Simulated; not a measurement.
**CsTiCl3: a trial structure relaxed**

Aim: relax CsTiCl3 from this start, tetragonal perovskite type (P4mm, No. 99), and see where it ends.

Computed with an electronic-structure code (DFT PBEsol, scalar-relativistic, plane waves, PAW, unless a step's input says otherwise).

### Step 1. Starting point

It takes space group P4mm (No. 99, tetragonal). Conventional cell: a = 5.050 Å, b = 5.050 Å, c = 5.113 Å, α = 90.00°, β = 90.00°, γ = 90.00°. Around Cs (site symmetry 4mm) lie 12 Cl at 3.54 to 3.65 Å. Ti (site symmetry 4mm) is surrounded by 5 Cl at 2.35 to 2.53 Å. Cl (site symmetry 4mm) is surrounded by 1 Ti at 2.35 Å. Cl (site symmetry 2mm) has 2 Ti at 2.53 Å and 4 Cs at 3.54 to 3.65 Å as nearest neighbours.

Structure file:

```xyz
5
Lattice="5.0499 0.0000 0.0000 0.0000 5.0499 0.0000 0.0000 0.0000 5.1132" Properties=species:S:1:pos:R:3 pbc="T T T"
Cs    0.0000    0.0000    0.0000
Ti    2.5250    2.5250    2.6333
Cl    2.5250    2.5250    4.9854
Cl    0.0000    2.5250    2.4799
Cl    2.5250    0.0000    2.4799
```

This is candidate A: tetragonal perovskite type (P4mm, No. 99).

### Step 2. A first look at the start (candidate A)

Input file input.yaml:

```yaml
crystal:
  lattice:
    - [5.0499367461, 0.0, 0.0]
    - [0.0, 5.0499367461, 0.0]
    - [0.0, 0.0, 5.1132191615]
  atoms:
    - { symbol: Cs, position: [0.0, 0.0, 0.0] }
    - { symbol: Ti, position: [0.5, 0.5, 0.515], spin: 1.0 }
    - { symbol: Cl, position: [0.5, 0.5, 0.975] }
    - { symbol: Cl, position: [0.0, 0.5, 0.485] }
    - { symbol: Cl, position: [0.5, 0.0, 0.485] }
basis:
  ecutwfc: 420
kpoints:
  mp_grid: { grid: [4, 4, 4] }
hamiltonian:
  xc: pbesol
scf:
  occupations: { method: gaussian, width: 0.1 }
  lower_state_search: "off"
output:
  forces: true
  stress: true
  eigenvalues: true
  populations: true
magnetization:
  spin_polarized: true
```

The run is started by

```sh
$ dft run input.yaml --threads 1 --pin off --max-ram 2560MiB --backend cpu --events-out ev --progress --plain --runs-dir out
```

The program printed, shortened:

```text
Warning: RAYON_NUM_THREADS=1 ignored (pool sized by the plan → 1); use --threads N
[...]
Pseudopotentials: kind: paw
Pseudopotential: Cs, paw, valence charge 9, recommended cutoff 420 eV (normal), Cs.paw
Pseudopotential: Ti, paw, valence charge 12, recommended cutoff 420 eV (normal), Ti.paw
Pseudopotential: Cl, paw, valence charge 7, recommended cutoff 420 eV (normal), Cl.paw
Functional definition: PBEsol
[...]
Crystal: 5 atoms, lattice volume = 130.397 Å³
Basis set: ecut = 420 eV, 2533 PW (Γ), exchange–correlation on 72×72×72 points (8 copies of the dense FFT grid, shifted against one another)
Bands: 27, of which v1, the nominal top of the filled ones, is band 21 counted from 1 (20 counted from 0)
[...]
  atom   2  Ti    -0.00000000     0.00000000    -0.90757651
  atom   3  Cl     0.00000000     0.00000000     0.90068246
  atom   4  Cl    -0.00000000    -0.00000000     0.03823991
  atom   5  Cl     0.00000000    -0.00000000     0.03823991
[...]
--- Stress (GPa, compression-positive) ---
       -1.441668       0.000000       0.000000
        0.000000      -1.441668       0.000000
        0.000000       0.000000      -0.134223
  P = ⅓ Tr σ = -1.0059 GPa (-10.059 kbar)
--- Band table (eV; the first three rows and the last of 36) ---
[... band rows left out ...]
[...]
--- Löwdin populations: 5 sites ---
  site symbol       q [e]    m [muB]
     0     Cs      8.2464     0.0052
     1     Ti     11.2353     1.9329
     2     Cl      7.4328     0.0020
     3     Cl      7.4433    -0.0048
     4     Cl      7.4433    -0.0048
  spilling = 0.004734 (of n_electrons = 42.000000)
```

Wall time 18 s (1 thread of Arm Neoverse V2, shared host); peak memory 0.41 GiB.

By site:

```tsv
atom	moment in the atom's sphere (μB)	Löwdin electrons
Cs1	0.00	8.25
Ti2	1.38	11.24
Cl3	0.01	7.43
Cl4	0.01	7.44
Cl5	0.01	7.44
```

The Löwdin counts miss 0.20 of the 42 electrons, which the atomic orbitals do not span, so they are no charges.

The probe gives pressure -1.0 GPa, largest force 0.91 eV/Å, gap on this mesh none (metal). Stress or forces are large, so a loose relaxation on a coarse mesh comes first.

(Continued in part 2 of 4.)
